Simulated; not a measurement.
# B3Pd: structure types compared, part 3 of 4

Aim: relax 2 candidate structures of B3Pd by the same steps and rank them by energy.

DFT PBE, scalar-relativistic, plane waves, PAW. Earlier steps stand in the parts before.

### 8 Rough relaxation on the coarse mesh (candidate B)


input.yaml

```yaml
crystal:
  lattice:
    - [3.7206534657, 0.0, 0.0]
    - [-1.8603267328, 3.22218042, 0.0]
    - [0.0, 0.0, 6.5000734754]
  atoms:
    - { symbol: B, position: [0.0, 0.0, 0.25] }
    - { symbol: B, position: [0.0, 0.0, 0.75] }
    - { symbol: B, position: [0.3333333333, 0.6666666667, 0.5833] }
    - { symbol: B, position: [0.6666666667, 0.3333333333, 0.0833] }
    - { symbol: B, position: [0.3333333333, 0.6666666667, 0.9167] }
    - { symbol: B, position: [0.6666666667, 0.3333333333, 0.4167] }
    - { symbol: Pd, position: [0.3333333333, 0.6666666667, 0.25] }
    - { symbol: Pd, position: [0.6666666667, 0.3333333333, 0.75] }
basis:
  ecutwfc: 420
kpoints:
  mp_grid: { grid: [6, 6, 4] }
hamiltonian:
  xc: pbe
scf:
  occupations: { method: gaussian, width: 0.1 }
  lower_state_search: "off"
output:
  forces: true
  stress: true
  eigenvalues: true
relax:
  adjacent_minimum: "off"
  f_tol: 0.04
  max_steps: 70
  cell: { stress_tol: 0.4 }
```

Run with:

```
$ dft run input.yaml --threads 1 --pin off --max-ram 2560MiB --backend cpu --events-out ev --progress --plain --runs-dir out
```

The log of the run:

```text
Warning: RAYON_NUM_THREADS=1 ignored (pool sized by the plan → 1); use --threads N
Engine: dft, aarch64-unknown-linux-gnu
Pseudopotentials: kind: paw
Pseudopotential: B, paw, valence charge 3, recommended cutoff 420 eV (normal), B.paw
Pseudopotential: Pd, paw, valence charge 18, recommended cutoff 420 eV (normal), Pd.paw
Functional definition: PBE
  parameter kappa = 0.804
  parameter beta = 0.06672455060314922
  exchange = pbe_x(kappa = kappa, mu = beta*pi^2/3)
  correlation = pbe_c(beta = beta)
Crystal: 8 atoms, lattice volume = 77.927 Å³
Basis set: ecut = 420 eV, 1569 PW (Γ), exchange–correlation on 50×50×90 points (8 copies of the dense FFT grid, shifted against one another)
Bands: 35, of which v1, the nominal top of the filled ones, is band 27 counted from 1 (26 counted from 0)
Symmetry: 24 space group operations
Space group: P63/mmc (ITA 194), of the structure as read, at distance tolerance 4.3e-5 Å
k-points: 21 of 144
Non-local potential: B, projectors of the file, l = 0: 2, l = 1: 2, l = 2: 1
Non-local potential: Pd, projectors of the file, l = 0: 2, l = 1: 2, l = 2: 2, l = 3: 1
PAW form: soft (Blöchl's): semilocal exchange-correlation on the pseudo side does not see the compensation charge
PAW one-centre angular grid: B, 110 points (default); XC on 64 Gauss nodes
PAW one-centre angular grid: Pd, 590 points (default); XC on 64 Gauss nodes
Initial density: superposition of atomic densities (neutral atoms: chi_scale 0, normalization atom), corrected by the library's trained network
Initial wavefunctions: pseudopotential atomic-orbital guess
Functional: x = pbe(κ = 0.804, μ = 0.2195149727645171), c = pbe(β = 0.06672455060314922)
SCF iter   1: F=—  HF=-14870.867960 eV  |F-HF|=—  |Δ(HF+E_count)|=         —  Δρ=1.06e-2  dr2=9.85e-2  ethr=1.77e-3  ⟨swp⟩=5.6  Hψ=2916  notcnv=0  defer=1
preconditioner: auto → Kerker (q_TF=auto, 2.567 Å⁻¹)  [metal: Δε(μ)=0.022 eV  Ē_g=8.484 eV  σ=0.100 eV  W_gap=0.12  n_scr=22 (ndim 8)  ℏωp=25.9 eV  f_vac=0.000  D(μ)=4.14/eV (n_scr^D=36)]
SCF iter   2: F=—  HF=-14870.852849 eV  |F-HF|=—  |Δ(HF+E_count)|=   1.51e-2  Δρ=5.40e-3  dr2=2.53e-2  ethr=1.82e-4  ⟨swp⟩=1.0  Hψ=903  notcnv=0  defer=1
SCF iter   3: F=—  HF=-14870.847309 eV  |F-HF|=—  |Δ(HF+E_count)|=   5.54e-3  Δρ=7.10e-4  dr2=5.29e-4  ethr=4.68e-5  ⟨swp⟩=2.3  Hψ=1009  notcnv=0  defer=1
SCF iter   4: F=—  HF=-14870.847202 eV  |F-HF|=—  |Δ(HF+E_count)|=   1.07e-4  Δρ=1.72e-4  dr2=1.41e-5  ethr=9.79e-7  ⟨swp⟩=2.2  Hψ=1031  notcnv=0  defer=1
SCF iter   5: F=—  HF=-14870.847202 eV  |F-HF|=—  |Δ(HF+E_count)|=   3.12e-8  Δρ=2.90e-5  dr2=4.62e-7  ethr=2.61e-8  ⟨swp⟩=2.5  Hψ=1222  notcnv=0  defer=2
SCF iter   6: F=-14870.847202 eV  HF=-14870.847202 eV  |F-HF|=1.96e-9  |Δ(HF+E_count)|=   1.41e-7  Δρ=4.22e-6  dr2=1.50e-8  ethr=1.85e-10  ⟨swp⟩=8.4  Hψ=2971  notcnv=0
SCF 1 converged in 6 iterations: F = -14870.847202 eV  dr2 = 1.50e-8
relax step   1: F+E_penalty+E_count = -14870.84720230 eV  Δ(F+E_penalty+E_count) = +0.000e0 eV  max|allowed force component| = 1.281e0 eV/Å  Δτ_max = 0.0000 Å  P = -3.913 GPa  Ω = 77.927 Å³  (6 SCF iters, dr2 threshold 1.00e-7 eV, accepted)
Crystal: 8 atoms, lattice volume = 76.407 Å³
Basis set: ecut = 420 eV, 1509 PW (Γ), exchange–correlation on 50×50×90 points (8 copies of the dense FFT grid, shifted against one another)
Initial density: handed on by an earlier stage of this run
Initial wavefunctions: those handed on with the density
iter 1 solved again at ethr=1.71e-4 eV; its pass at ethr=3.10e-3 eV (dr2=9.25e-2 eV) is discarded
SCF iter   1: F=—  HF=-14871.255388 eV  |F-HF|=—  |Δ(HF+E_count)|=         —  Δρ=9.31e-3  dr2=9.32e-2  ethr=1.71e-4  ⟨swp⟩=1.0  Hψ=3769  notcnv=0
preconditioner: auto → Kerker (q_TF=auto, 2.575 Å⁻¹)  [metal: Δε(μ)=0.027 eV  Ē_g=8.547 eV  σ=0.100 eV  W_gap=0.15  n_scr=22 (ndim 8)  ℏωp=26.2 eV  f_vac=0.000  D(μ)=4.35/eV (n_scr^D=36)]
SCF iter   2: F=—  HF=-14871.238671 eV  |F-HF|=—  |Δ(HF+E_count)|=   1.67e-2  Δρ=5.13e-3  dr2=2.78e-2  ethr=1.71e-4  ⟨swp⟩=1.0  Hψ=735  notcnv=0
SCF iter   3: F=—  HF=-14871.230312 eV  |F-HF|=—  |Δ(HF+E_count)|=   8.36e-3  Δρ=8.47e-4  dr2=7.80e-4  ethr=5.14e-5  ⟨swp⟩=2.4  Hψ=1045  notcnv=0
SCF iter   4: F=—  HF=-14871.230108 eV  |F-HF|=—  |Δ(HF+E_count)|=   2.04e-4  Δρ=2.11e-4  dr2=2.29e-5  ethr=1.44e-6  ⟨swp⟩=2.2  Hψ=1067  notcnv=0
iter 5 did not close the SCF: its close was put off for the readings that it lacked (scf_convergence_deferred on its scf_iter line)
SCF iter   5: F=-14871.230108 eV  HF=-14871.230108 eV  |F-HF|=9.75e-8  |Δ(HF+E_count)|=   9.79e-8  Δρ=3.49e-5  dr2=7.20e-7  ethr=4.25e-8  ⟨swp⟩=2.7  Hψ=1111  notcnv=0
SCF iter   6: F=-14871.230108 eV  HF=-14871.230108 eV  |F-HF|=4.34e-9  |Δ(HF+E_count)|=   8.30e-8  Δρ=4.88e-6  dr2=1.46e-8  ethr=1.33e-9  ⟨swp⟩=2.4  Hψ=2515  notcnv=0
SCF 2 converged in 6 iterations: F = -14871.230108 eV  dr2 = 1.46e-8
relax step   2: F+E_penalty+E_count = -14871.23010838 eV  Δ(F+E_penalty+E_count) = -3.829e-1 eV  max|allowed force component| = 1.212e0 eV/Å  Δτ_max = 0.0609 Å  P = -1.817 GPa  Ω = 76.407 Å³  energy of the carried Pulay correction = +1.837e-3 eV  (6 SCF iters, dr2 threshold 8.00e-7 eV, accepted)
Crystal: 8 atoms, lattice volume = 73.651 Å³
Basis set: ecut = 420 eV, 1437 PW (Γ), exchange–correlation on 50×50×90 points (8 copies of the dense FFT grid, shifted against one another)
iter 1 solved again at ethr=2.41e-3 eV; its pass at ethr=3.10e-3 eV (dr2=1.30e0 eV) is discarded
SCF iter   1: F=—  HF=-14872.099601 eV  |F-HF|=—  |Δ(HF+E_count)|=         —  Δρ=3.63e-2  dr2=1.31e0  ethr=2.41e-3  ⟨swp⟩=1.0  Hψ=4209  notcnv=0
preconditioner: auto → Resta (q_TF=auto, 2.591 Å⁻¹)  ε∞=10.3  [insulator: Δε(μ)=0.158 eV  Ē_g=8.770 eV  σ=0.100 eV  W_gap=0.63  n_scr=22 (ndim 8)  ℏωp=26.7 eV  f_vac=0.000  D(μ)=2.82/eV (n_scr^D=22)  ε∞_Penn≈10.3]
SCF iter   2: F=—  HF=-14871.808264 eV  |F-HF|=—  |Δ(HF+E_count)|=   2.91e-1  Δρ=1.92e-2  dr2=3.65e-1  ethr=2.41e-3  ⟨swp⟩=2.0  Hψ=925  notcnv=0  defer=1
preconditioner: auto → Kerker (q_TF=auto, 2.591 Å⁻¹)  [metal: Δε(μ)=0.104 eV  Ē_g=8.802 eV  σ=0.100 eV  W_gap=0.46  n_scr=22 (ndim 8)  ℏωp=26.7 eV  f_vac=0.000  D(μ)=2.68/eV (n_scr^D=22)]
SCF iter   3: F=—  HF=-14871.689603 eV  |F-HF|=—  |Δ(HF+E_count)|=   1.19e-1  Δρ=2.06e-3  dr2=3.80e-3  ethr=6.75e-4  ⟨swp⟩=2.3  Hψ=1281  notcnv=0  defer=11
SCF iter   4: F=—  HF=-14871.688983 eV  |F-HF|=—  |Δ(HF+E_count)|=   6.20e-4  Δρ=7.40e-4  dr2=3.14e-4  ethr=7.04e-6  ⟨swp⟩=1.8  Hψ=985  notcnv=0  defer=13
SCF iter   5: F=—  HF=-14871.688909 eV  |F-HF|=—  |Δ(HF+E_count)|=   7.45e-5  Δρ=1.00e-4  dr2=7.19e-6  ethr=5.81e-7  ⟨swp⟩=2.5  Hψ=1155  notcnv=0  defer=13
SCF iter   6: F=-14871.688908 eV  HF=-14871.688908 eV  |F-HF|=1.25e-8  |Δ(HF+E_count)|=   4.04e-7  Δρ=1.92e-5  dr2=2.00e-7  ethr=1.48e-9  ⟨swp⟩=7.7  Hψ=3149  notcnv=0
SCF 3 converged in 6 iterations: F = -14871.688908 eV  dr2 = 2.00e-7
relax step   3: F+E_penalty+E_count = -14871.68890830 eV  Δ(F+E_penalty+E_count) = -4.588e-1 eV  max|allowed force component| = 7.291e-1 eV/Å  Δτ_max = 0.1365 Å  P = +9.566 GPa  Ω = 73.651 Å³  energy of the carried Pulay correction = +5.263e-3 eV  (6 SCF iters, dr2 threshold 8.00e-7 eV, accepted)
[... 11 lines left out ...]
relax step   4: F+E_penalty+E_count = -14871.72210929 eV  Δ(F+E_penalty+E_count) = -3.320e-2 eV  max|allowed force component| = 2.558e-1 eV/Å  Δτ_max = 0.0363 Å  P = +3.247 GPa  Ω = 75.242 Å³  energy of the carried Pulay correction = +3.271e-3 eV  (6 SCF iters, dr2 threshold 8.00e-7 eV, accepted)
[... 11 lines left out ...]
relax step   5: F+E_penalty+E_count = -14871.88337833 eV  Δ(F+E_penalty+E_count) = -1.613e-1 eV  max|allowed force component| = 8.222e-1 eV/Å  Δτ_max = 0.0438 Å  P = -0.158 GPa  Ω = 78.394 Å³  energy of the carried Pulay correction = -5.576e-4 eV  (6 SCF iters, dr2 threshold 8.00e-7 eV, accepted)
[... 12 lines left out ...]
relax step   6: F+E_penalty+E_count = -14871.91707688 eV  Δ(F+E_penalty+E_count) = -3.370e-2 eV  max|allowed force component| = 2.379e-2 eV/Å  Δτ_max = 0.0225 Å  P = -0.342 GPa  Ω = 78.042 Å³  energy of the carried Pulay correction = -1.377e-4 eV  (6 SCF iters, dr2 threshold 8.00e-7 eV, accepted)
[... 12 lines left out ...]
relax step   7: F+E_penalty+E_count = -14871.91978837 eV  Δ(F+E_penalty+E_count) = -2.711e-3 eV  max|allowed force component| = 4.924e-3 eV/Å  Δτ_max = 0.0010 Å  P = +0.189 GPa  Ω = 77.980 Å³  energy of the carried Pulay correction = -6.357e-5 eV  (6 SCF iters, dr2 threshold 8.00e-7 eV, accepted)
Basis set: ecut = 420 eV, 1519 PW (Γ), exchange–correlation on 54×54×80 points (8 copies of the dense FFT grid, shifted against one another)
Initial wavefunctions: pseudopotential atomic-orbital guess (no wavefunctions were taken with the density)
iter 1 solved again at ethr=2.53e-8 eV; its pass at ethr=3.10e-3 eV (dr2=1.36e-5 eV) is discarded
SCF iter   1: F=—  HF=-14871.923410 eV  |F-HF|=—  |Δ(HF+E_count)|=         —  Δρ=3.50e-4  dr2=7.92e-6  ethr=2.53e-8  ⟨swp⟩=3.2  Hψ=4873  notcnv=0
preconditioner: auto → Kerker (q_TF=auto, 2.566 Å⁻¹)  [metal: Δε(μ)=0.043 eV  Ē_g=8.355 eV  σ=0.100 eV  W_gap=0.23  n_scr=22 (ndim 8)  ℏωp=25.9 eV  f_vac=0.000  D(μ)=3.23/eV (n_scr^D=22)]
SCF iter   2: F=—  HF=-14871.923489 eV  |F-HF|=—  |Δ(HF+E_count)|=   7.94e-5  Δρ=1.80e-4  dr2=2.11e-6  ethr=1.47e-8  ⟨swp⟩=2.0  Hψ=1250  notcnv=0
SCF iter   3: F=—  HF=-14871.923521 eV  |F-HF|=—  |Δ(HF+E_count)|=   3.22e-5  Δρ=1.17e-5  dr2=2.22e-8  ethr=3.90e-9  ⟨swp⟩=2.0  Hψ=1130  notcnv=0
iter 4 did not close the SCF: its close was put off for the readings that it lacked (scf_convergence_deferred on its scf_iter line)
SCF iter   4: F=-14871.923521 eV  HF=-14871.923521 eV  |F-HF|=1.07e-9  |Δ(HF+E_count)|=   5.88e-8  Δρ=2.56e-6  dr2=1.82e-9  ethr=4.10e-11  ⟨swp⟩=2.1  Hψ=1273  notcnv=0
iter 5 did not close the SCF: its close was put off for the readings that it lacked (scf_convergence_deferred on its scf_iter line)
SCF iter   5: F=-14871.923521 eV  HF=-14871.923521 eV  |F-HF|=2.55e-11  |Δ(HF+E_count)|=   1.34e-9  Δρ=3.80e-7  dr2=1.08e-10  ethr=3.37e-12  ⟨swp⟩=2.6  Hψ=1194  notcnv=0
SCF iter   6: F=-14871.923521 eV  HF=-14871.923521 eV  |F-HF|=3.64e-12  |Δ(HF+E_count)|=  7.28e-12  Δρ=7.07e-8  dr2=4.60e-12  ethr=1.00e-12  ⟨swp⟩=2.2  Hψ=1772  notcnv=0
SCF 8 converged in 6 iterations: F = -14871.923521 eV  dr2 = 4.60e-12
relax step   8: F+E_penalty+E_count = -14871.92352119 eV  Δ(F+E_penalty+E_count) = -3.733e-3 eV  max|allowed force component| = 6.614e-3 eV/Å  Δτ_max = 0.0000 Å  P = +0.226 GPa  Ω = 77.980 Å³  stress off target by 2.30e-1 GPa  SCF on the basis re-selected at this cell (its energy is not comparable with the rows above)  (6 SCF iters)
basis re-selected at this cell: Δ(F+E_penalty+E_count) = -3.733e-3 eV, ΔP = +0.037 GPa vs the last step (what re-selecting the basis moved, of the pressure what is left beyond the Pulay correction that the steps carried, after the strain that the cell walked since its last selection, with what the two solves' SCF thresholds leave and, on support functions, any second-order correction that the steps lacked; it is no measure of the basis error at this ecutwfc). The dense FFT grid was sized anew with the basis: this SCF ran on 27×27×40 points, the steps before it on 25×25×45, so part of this shift can come from that change (see relax.cell in the input reference). This SCF's stress stands 2.30e-1 GPa from its target on what of the cell is left free (relax.cell.stress_tol is 4.00e-1 GPa) and its largest allowed force component is 6.61e-3 eV/Å (relax.f_tol is 4.00e-2 eV/Å): within both
SCF converged after 6 iterations
Free energy (F): -14871.923521 eV
Harris-Foulkes:  -14871.923521 eV  (|F-HF|=3.64e-12)
Internal energy: -14871.907388 eV  (E = F + TS)
E sigma→0 (E₀):  -14871.915455 eV
Entropy (-TS):   -0.016133 eV (-2.017 meV/atom)
Fermi energy:    13.876420 eV
--- Per-component energies (eV) ---
  E_band       = -438.912143
  E_kinetic    = 1285.645296
  E_local      = -5174.021301  (includes V_loc(G=0)·N_el)
  E_nonlocal   = 503.313036
  E_hartree    = 2129.312208
  E_xc         = -524.138479
  E_vxc        = -644.759390  (∫ρ·V_xc dr)
  E_paw        = -7966.768507  (= ΣΔE_a)
  E_vpaw       = -667.714655  (= ΣTr[D̂ρ^β])
  E_aug_tail   = 0.000365  (compensation charges beyond the density's cutoff)
  E_ewald      = -5125.250005
  E_smearing   = -0.016133  (= −TS)
  E_closure    = 0.000000  (closes the sum)
  Σ components = -14871.923521   (vs F -14871.923521, Δ=0.00e0)
--- Forces (eV/Å), atoms counted from 1 ---
  atom   1  B      0.00000000    -0.00000000     0.00000000
  atom   2  B     -0.00000000     0.00000000    -0.00000000
  atom   3  B      0.00000000    -0.00000000     0.00661353
  atom   4  B     -0.00000000     0.00000000     0.00661353
  atom   5  B      0.00000000    -0.00000000    -0.00661353
  atom   6  B     -0.00000000     0.00000000    -0.00661353
  atom   7  Pd    -0.00000000     0.00000000     0.00000000
  atom   8  Pd     0.00000000    -0.00000000    -0.00000000
  max |Σ_I F_I| component: 5.09e-17 eV/Å
--- Stress (GPa, compression-positive) ---
        0.229751       0.000000       0.000000
        0.000000       0.229751       0.000000
        0.000000       0.000000       0.217224
  P = ⅓ Tr σ = 0.2256 GPa (2.256 kbar)
--- Band table (eV; the first three rows and the last of 21) ---
  k-point 0: bands = ["-72.6712", "-72.6707", "-38.4078", "-38.3953", "-38.3717", "-38.3717", "-38.3690", "-38.3690", "0.2470", "2.1635", "5.4065", "6.5417", "6.7356", "6.7356", "6.8649", "6.8649", "8.4185", "8.4185", "8.9006", "9.5289", "9.5289", "10.6824", "11.7013", "13.0289", "13.0289", "13.8840", "15.3221", "15.3221", "15.4189", "16.2429", "16.3991", "16.3991", "16.5067", "16.6050", "16.6050"]
  k-point 1: bands = ["-72.6711", "-72.6707", "-38.4060", "-38.3972", "-38.3713", "-38.3713", "-38.3694", "-38.3694", "0.4558", "1.7716", "5.5616", "6.3509", "6.7076", "6.7076", "6.8037", "6.8037", "8.6309", "8.6309", "9.4232", "9.4232", "9.6062", "10.6857", "11.6284", "13.3322", "13.3322", "14.2687", "14.5508", "15.3817", "15.3817", "15.5003", "15.5003", "15.6591", "16.1853", "16.1853", "17.1571"]
  k-point 2: bands = ["-72.6709", "-72.6709", "-38.4016", "-38.4016", "-38.3703", "-38.3703", "-38.3703", "-38.3703", "1.0324", "1.0324", "5.9364", "5.9364", "6.7143", "6.7143", "6.7143", "6.7143", "9.0744", "9.0744", "9.0744", "9.0744", "10.6209", "10.6209", "12.2553", "12.2553", "14.2206", "14.2206", "14.2206", "14.2206", "15.5316", "15.5316", "15.6873", "15.6873", "15.6873", "15.6873", "17.0264"]
  k-point 20: bands = ["-72.6707", "-72.6707", "-38.4016", "-38.4016", "-38.3744", "-38.3744", "-38.3744", "-38.3744", "3.2451", "3.2451", "5.0529", "5.0529", "5.5008", "5.5008", "7.4481", "7.4481", "8.1244", "8.1244", "9.3574", "9.3574", "9.8155", "9.8155", "9.8519", "9.8519", "11.1699", "11.1699", "14.6599", "14.6599", "15.8132", "15.8132", "17.5129", "17.5129", "17.5358", "17.5358", "18.7145"]
--- Relaxed structure (7 steps of the walk, 7 accepted, 1 SCFs on fresh bases) ---
  F+E_penalty+E_count = -14871.92352119 eV   max|allowed force component| = 6.614e-3 eV/Å   (the final SCF, on the basis selected at the relaxed cell)
  cell:  # Å, volume = 77.9800 Å³
    - [3.899818991623497, -3.025759260857007e-11, 5.871719559883655e-34]
    - [-1.9499094957855445, 3.3773423169220904, -3.0112178313931675e-36]
    - [1.2700429307832811e-33, 1.953912201205048e-34, 5.920573817202966]
  atoms:
    - { symbol: B, position: [2.880166264556138e-34, -6.145207486748e-34, 0.25] }
    - { symbol: B, position: [5.789725642745868e-34, 6.058041423183492e-34, 0.7500000000000001] }
    - { symbol: B, position: [0.33333333333333337, 0.6666666666666667, 0.6111905193444277] }
    - { symbol: B, position: [0.6666666666666667, 0.3333333333333333, 0.11119051934442753] }
    - { symbol: B, position: [0.33333333333333337, 0.6666666666666667, 0.8888094806555729] }
    - { symbol: B, position: [0.6666666666666667, 0.3333333333333333, 0.3888094806555726] }
    - { symbol: Pd, position: [0.33333333333333337, 0.6666666666666667, 0.25] }
    - { symbol: Pd, position: [0.6666666666666667, 0.3333333333333333, 0.7500000000000001] }
```

Run time: 22 s. Hardware: 1 thread of Arm Neoverse V2, shared host; peak memory 0.35 GiB.

The steps of the relaxation:

| step | E - E(step 1) (eV/cell) | largest force component (eV/Å) | pressure (GPa) | volume (Å³) |
| --- | --- | --- | --- | --- |
| 1 | 0.0000 | 1.2807 | -3.91 | 77.93 |
| 2 | -0.3829 | 1.2119 | -1.82 | 76.41 |
| 3 | -0.8417 | 0.7291 | 9.57 | 73.65 |
| 4 | -0.8749 | 0.2558 | 3.25 | 75.24 |
| 5 | -1.0362 | 0.8222 | -0.16 | 78.39 |
| 6 | -1.0699 | 0.0238 | -0.34 | 78.04 |
| 7 | -1.0726 | 0.0049 | 0.19 | 77.98 |
| 8 | -1.0763 | 0.0066 | 0.23 | 77.98 |

Step 1 is the start. Step 8 repeats the geometry before it on a plane-wave basis chosen anew for that cell, so its energy need not be comparable with the rows above.

|  | before | after | change |
| --- | --- | --- | --- |
| a (Å) | 3.721 | 3.900 | +4.8 % |
| b (Å) | 3.721 | 3.900 | +4.8 % |
| c (Å) | 6.500 | 5.921 | -8.9 % |
| volume (Å³/atom) | 9.74 | 9.75 | +0.1 % |
| shortest distance (Å) | 2.148 | 1.644 | -23.5 % |
| space group (0.01 Å) | P6_3/mmc | P6_3/mmc | same |

Forces and stress were held to the start's 24 operations: a distortion of lower symmetry was not tested.

[end of part 3 of 4]
